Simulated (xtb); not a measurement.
# NbN2H5SO (SMILES [NH2][Nb]([NH2])([OH])=[S]) at GFN2-xTB, part 2 of 2

xtb 6.7.1.

### Step 3. The doublet cation, same level

Input file input.inp:

```
$chrg 1
$spin 1
$end
```

Input file mol.xyz:

```xyz
10

N     -1.53390000    -0.03280000    -0.89140000
Nb     0.09320000     0.38170000     0.13000000
N      0.74070000    -1.19920000     1.10140000
O      1.43730000     0.88550000    -1.10960000
S     -0.39190000     1.89840000     1.57160000
H     -2.44670000     0.35860000    -0.71440000
H     -1.57640000    -0.70090000    -1.64840000
H      0.77290000    -1.29130000     2.10550000
H      1.05430000    -2.05140000     0.65800000
H      1.93360000     1.70000000    -1.19980000
```

The run is started by

```
xtb --grad -I input.inp -- mol.xyz > run.log
```

Log:

```text
* xtb version 6.7.1
   ID    Z sym.   atoms
    1    7 N      1, 3
    2   41 Nb     2
    3    8 O      4
    4   16 S      5
    5    1 H      6-10

           -------------------------------------------------
          |                Calculation Setup                |
           -------------------------------------------------

          program call               : xtb --grad -I input.inp -- mol.xyz
          coordinate file            : mol.xyz
          omp threads                :                     1

           -------------------------------------------------
          |                 G F N 2 - x T B                 |
           -------------------------------------------------

      * Hamiltonian:
        H0-scaling (s, p, d)           1.850000    2.230000    2.230000
        zeta-weighting                 0.500000
      * Dispersion:
        s8                             2.700000
        a1                             0.520000
        a2                             5.000000
        s9                             5.000000
      * Repulsion:
        kExp                           1.500000    1.000000
        rExp                           1.000000
      * Coulomb:
        alpha                          2.000000
        third order                    shell-resolved
        anisotropic                    true
        a3                             3.000000
        a5                             4.000000
        cn-shift                       1.200000
        cn-exp                         4.000000
        max-rad                        5.000000

          ...................................................
          :                      SETUP                      :
          :.................................................:
          :  # basis functions                  37          :
          :  # atomic orbitals                  35          :
          :  # shells                           17          :
          :  # electrons                        31          :
          :  max. iterations                   250          :
          :  Hamiltonian                  GFN2-xTB          :
          :  restarted?                      false          :
          :  GBSA solvation                  false          :
          :  PC potential                    false          :
          :  electronic temp.          300.0000000     K    :
          :  accuracy                    1.0000000          :
          :  -> integral cutoff          0.2500000E+02      :
          :  -> integral neglect         0.1000000E-07      :
          :  -> SCF convergence          0.1000000E-05 Eh   :
          :  -> wf. convergence          0.1000000E-03 e    :
          :  Broyden damping             0.4000000          :
          :  net charge                          1          :
          :  unpaired electrons                  1          :
          ...................................................

 iter      E             dE          RMSdq      gap      omega  full diag
   1     18.6187507  0.186188E+02  0.351E+01    1.15       0.0  T
   2     -3.3363466 -0.219551E+02  0.295E+01    8.55       1.0  T
   3     -7.3382659 -0.400192E+01  0.195E+01   10.93       1.0  T
   4    -14.4964851 -0.715822E+01  0.118E+01    5.47       1.0  T
   5    -16.4445763 -0.194809E+01  0.757E+00    3.94       1.0  T
   6    -15.5542163  0.890360E+00  0.879E+00    4.96       1.0  T
   7    -15.3771618  0.177055E+00  0.931E+00    5.07       1.0  T
   8    -16.5059044 -0.112874E+01  0.655E+00    4.05       1.0  T
   9    -12.4679281  0.403798E+01  0.166E+01    1.16       1.0  T
  10    -11.9548645  0.513064E+00  0.172E+01    1.22       1.0  T
  11    -12.9638950 -0.100903E+01  0.154E+01    1.22       1.0  T
  12    -15.6713106 -0.270742E+01  0.968E+00    1.95       1.0  T
  13    -15.9014290 -0.230118E+00  0.895E+00    2.02       1.0  T
  14    -15.7818683  0.119561E+00  0.937E+00    1.99       1.0  T
  15    -16.9131397 -0.113127E+01  0.824E+00    3.60       1.0  T
  16    -16.7095655  0.203574E+00  0.554E+00    2.21       1.0  T
  17    -17.0246438 -0.315078E+00  0.463E+00    2.49       1.0  T
  18    -17.0027236  0.219202E-01  0.451E+00    2.52       1.0  T
  19    -16.6020448  0.400679E+00  0.559E+00    2.35       1.0  T
  20    -16.3797270  0.222318E+00  0.628E+00    2.35       1.0  T
  21    -16.9003962 -0.520669E+00  0.680E+00    3.35       1.0  T
  22    -17.0515312 -0.151135E+00  0.467E+00    3.35       1.0  T
  23    -16.9785900  0.729412E-01  0.507E+00    3.37       1.0  T
  24    -17.0476757 -0.690856E-01  0.403E+00    3.28       1.0  T
  25    -17.0970313 -0.493556E-01  0.324E+00    3.24       1.0  T
  26    -17.1506775 -0.536463E-01  0.244E+00    3.22       1.0  T
  27    -17.1713069 -0.206294E-01  0.218E+00    3.20       1.0  T
  28    -17.1886016 -0.172947E-01  0.169E+00    3.20       1.0  T
  29    -17.1994899 -0.108883E-01  0.156E+00    3.12       1.0  T
  30    -17.2166412 -0.171513E-01  0.384E-01    3.06       1.0  T
  31    -17.2170359 -0.394715E-03  0.223E-01    3.08       1.0  T
  32    -17.2162431  0.792805E-03  0.430E-01    3.06       1.0  T
  33    -17.2169473 -0.704178E-03  0.164E-01    3.08       1.0  T
  34    -17.2172934 -0.346153E-03  0.839E-02    3.07       1.0  T
  35    -17.2161769  0.111658E-02  0.418E-01    3.07       1.0  T
  36    -17.2166573 -0.480395E-03  0.328E-01    3.07       1.0  T
  37    -17.2171801 -0.522818E-03  0.176E-01    3.06       1.0  T
  38    -17.2172856 -0.105545E-03  0.104E-01    3.06       1.0  T
  39    -17.2173165 -0.308994E-04  0.668E-02    3.07       1.0  T
  40    -17.2173458 -0.292867E-04  0.203E-02    3.07       1.6  T
  41    -17.2173466 -0.804081E-06  0.130E-02    3.07       2.4  T
  42    -17.2173432  0.344739E-05  0.181E-02    3.07       1.7  T
  43    -17.2173428  0.355030E-06  0.224E-02    3.07       1.4  T
  44    -17.2173451 -0.224742E-05  0.163E-02    3.07       1.9  T
  45    -17.2173465 -0.140754E-05  0.802E-03    3.07       3.9  T
  46    -17.2173466 -0.172306E-06  0.606E-03    3.07       5.2  T
  47    -17.2173468 -0.196117E-06  0.228E-03    3.07      13.8  T
  48    -17.2173469 -0.295705E-07  0.443E-04    3.07      71.3  T
  49    -17.2173469  0.248405E-08  0.767E-04    3.07      41.2  T

   *** convergence criteria satisfied after 49 iterations ***

         #    Occupation            Energy/Eh            Energy/eV
      -------------------------------------------------------------
         1        2.0000           -0.9432366             -25.6668
       ...           ...                  ...                  ...
        10        2.0000           -0.6587677             -17.9260
        11        2.0000           -0.6552083             -17.8291
        12        2.0000           -0.6290903             -17.1184
        13        1.9969           -0.6100388             -16.6000
        14        1.9926           -0.6091999             -16.5772
        15        1.6419           -0.6051057             -16.4658
        16        1.3687           -0.6040404             -16.4368 (HOMO)
        17                         -0.4912843             -13.3685 (LUMO)
        18                         -0.4889679             -13.3055
        19                         -0.4514223             -12.2838
        20                         -0.4217604             -11.4767
        21                         -0.4135465             -11.2532
       ...                                ...                  ...
        35                          0.8034469              21.8629
      -------------------------------------------------------------
                  HL-Gap            0.1127561 Eh            3.0682 eV
             Fermi-level           -0.5761069 Eh          -15.6767 eV

 SCC (total)                   0 d,  0 h,  0 min,  0.024 sec
 SCC setup                      ...        0 min,  0.000 sec (  0.378%)
 Dispersion                     ...        0 min,  0.000 sec (  0.191%)
 classical contributions        ...        0 min,  0.000 sec (  0.041%)
 integral evaluation            ...        0 min,  0.001 sec (  5.149%)
 iterations                     ...        0 min,  0.020 sec ( 83.569%)
 molecular gradient             ...        0 min,  0.002 sec ( 10.016%)
 printout                       ...        0 min,  0.000 sec (  0.593%)

         :::::::::::::::::::::::::::::::::::::::::::::::::::::
         ::                     SUMMARY                     ::
         :::::::::::::::::::::::::::::::::::::::::::::::::::::
         :: total energy             -17.078837374288 Eh    ::
         :: gradient norm              0.109052969341 Eh/a0 ::
         :: HOMO-LUMO gap              3.068249007877 eV    ::
         ::.................................................::
         :: SCC energy               -17.217327455798 Eh    ::
         :: -> isotropic ES            0.126381624642 Eh    ::
         :: -> anisotropic ES         -0.006845254805 Eh    ::
         :: -> anisotropic XC          0.003976375712 Eh    ::
         :: -> dispersion             -0.006203024693 Eh    ::
         :: repulsion energy           0.138490081510 Eh    ::
         :: add. restraining           0.000000000000 Eh    ::
         :: total charge               1.000000000000 e     ::
         :::::::::::::::::::::::::::::::::::::::::::::::::::::

           -------------------------------------------------
          |                Property Printout                |
           -------------------------------------------------

    * Orbital Energies and Occupations

         #    Occupation            Energy/Eh            Energy/eV
      -------------------------------------------------------------
         1        2.0000           -0.9432366             -25.6668
       ...           ...                  ...                  ...
         4        2.0000           -0.8153736             -22.1874
         5        2.0000           -0.7509200             -20.4336
         6        2.0000           -0.7180468             -19.5390
         7        2.0000           -0.7124914             -19.3879
         8        2.0000           -0.7073347             -19.2476
         9        2.0000           -0.6629848             -18.0407
        10        2.0000           -0.6587677             -17.9260
        11        2.0000           -0.6552083             -17.8291
        12        2.0000           -0.6290903             -17.1184
        13        1.9969           -0.6100388             -16.6000
        14        1.9926           -0.6091999             -16.5772
        15        1.6419           -0.6051057             -16.4658
        16        1.3687           -0.6040404             -16.4368 (HOMO)
        17                         -0.4912843             -13.3685 (LUMO)
        18                         -0.4889679             -13.3055
        19                         -0.4514223             -12.2838
        20                         -0.4217604             -11.4767
        21                         -0.4135465             -11.2532
        22                         -0.2647725              -7.2048
        23                         -0.1876139              -5.1052
        24                         -0.1843484              -5.0164
        25                         -0.1664709              -4.5299
        26                         -0.1564957              -4.2585
        27                         -0.1241035              -3.3770
       ...                                ...                  ...
        35                          0.8034469              21.8629
      -------------------------------------------------------------
                  HL-Gap            0.1127561 Eh            3.0682 eV
             Fermi-level           -0.5761069 Eh          -15.6767 eV

     #   Z          covCN         q      C6AA      α(0)
     1   7          2.503    -0.275    27.169     7.741
     2  41          3.189     0.383   337.428    38.256
     3   7          2.503    -0.275    27.169     7.741
     4   8          1.539    -0.387    20.674     6.134
     5  16          0.843     0.164   132.672    19.482
     6   1          0.868     0.253     0.872     1.462
     7   1          0.869     0.257     0.854     1.447
     8   1          0.868     0.253     0.872     1.462
     9   1          0.869     0.257     0.854     1.447
    10   1          0.820     0.370     0.541     1.154

 Mol. C6AA /au·bohr⁶  :       2391.205315
 Mol. C8AA /au·bohr⁸  :     138668.109079
 Mol. α(0) /au        :         86.326139

Wiberg/Mayer (AO) data.
largest (>0.10) Wiberg bond orders for each atom

 ---------------------------------------------------------------------------
     #   Z sym  total        # sym  WBO       # sym  WBO       # sym  WBO
 ---------------------------------------------------------------------------
     1   7      3.350 --     2      1.298     7      0.871     6      0.870
                             5      0.152
     2  41      6.214 --     5      1.955     4      1.377     1      1.298
                             3      1.298
     3   7      3.350 --     2      1.298     9      0.871     8      0.870
                             5      0.152
     4   8      2.393 --     2      1.377    10      0.798
     5  16      2.356 --     2      1.955     3      0.152     1      0.152
     6   1      0.935 --     1      0.870
     7   1      0.933 --     1      0.871
     8   1      0.935 --     3      0.870
     9   1      0.933 --     3      0.871
    10   1      0.861 --     4      0.798
 ---------------------------------------------------------------------------

Topologies differ in total number of bonds
Writing topology from bond orders to xtbtopo.mol

molecular dipole:
                 x           y           z       tot (Debye)
 q only:       -0.392       0.262       0.624
   full:       -0.153       0.118       0.268       0.839
molecular quadrupole (traceless):
                xx          xy          yy          xz          yz          zz
 q only:        0.278       0.541       1.748       4.079      -1.686      -2.025
  q+dip:        1.271       1.304       1.554       5.140      -3.567      -2.825
   full:        1.612       1.741       1.283       4.716      -4.077      -2.895

           -------------------------------------------------
          | TOTAL ENERGY              -17.078837374288 Eh   |
          | GRADIENT NORM               0.109052969341 Eh/α |
          | HOMO-LUMO GAP               3.068249007877 eV   |
           -------------------------------------------------

------------------------------------------------------------------------
------------------------------------------------------------------------
 total:
 * wall-time:     0 d,  0 h,  0 min,  0.035 sec
 *  cpu-time:     0 d,  0 h,  0 min,  0.035 sec
 * ratio c/w:     0.999 speedup
 SCF:
 * wall-time:     0 d,  0 h,  0 min,  0.024 sec
 *  cpu-time:     0 d,  0 h,  0 min,  0.024 sec
 * ratio c/w:     0.999 speedup
```

Standard error:

```text
normal termination of xtb
```

It took 0.052 s on 1 thread of Arm Neoverse N1, shared host.

### Step 4. What came out

What follows sums up all 2 parts.

At GFN2-xTB:

| quantity | value |
| --- | --- |
| singlet NbN2H5SO: total energy | -17.57704 Eh |
| singlet NbN2H5SO: dipole moment | 4.84 D |
| singlet NbN2H5SO: HOMO energy | -10.65 eV |
| singlet NbN2H5SO: LUMO energy | -7.81 eV |
| singlet NbN2H5SO: HOMO–LUMO gap | 2.84 eV |
| singlet NbN2H5SO: dispersion energy | -17.98 kJ/mol |
| singlet NbN2H5SO: largest force on an atom | 2.654 eV/Å |
| singlet NbN2H5SO: mean polarisability (D4 model) | 89.5 bohr³ |
| doublet cation: total energy | -17.07884 Eh |
| doublet cation: HOMO energy (partly filled) | -16.44 eV |
| doublet cation: LUMO energy | -13.37 eV |
| doublet cation: dispersion energy | -16.29 kJ/mol |
| doublet cation: largest force on an atom | 4.090 eV/Å |
| doublet cation: mean polarisability (D4 model) | 86.3 bohr³ |
| vertical ionisation energy (to the doublet cation) | 13.557 eV |

What this shows: The vertical ionisation energy comes to 13.56 eV (313 kcal/mol). The largest force (singlet NbN2H5SO) is 2.65 eV/Å: the shape isn't a stationary point for this species at this level. xTB total energies overstate such differences by several eV unless an empirical shift is taken off; none is applied here.
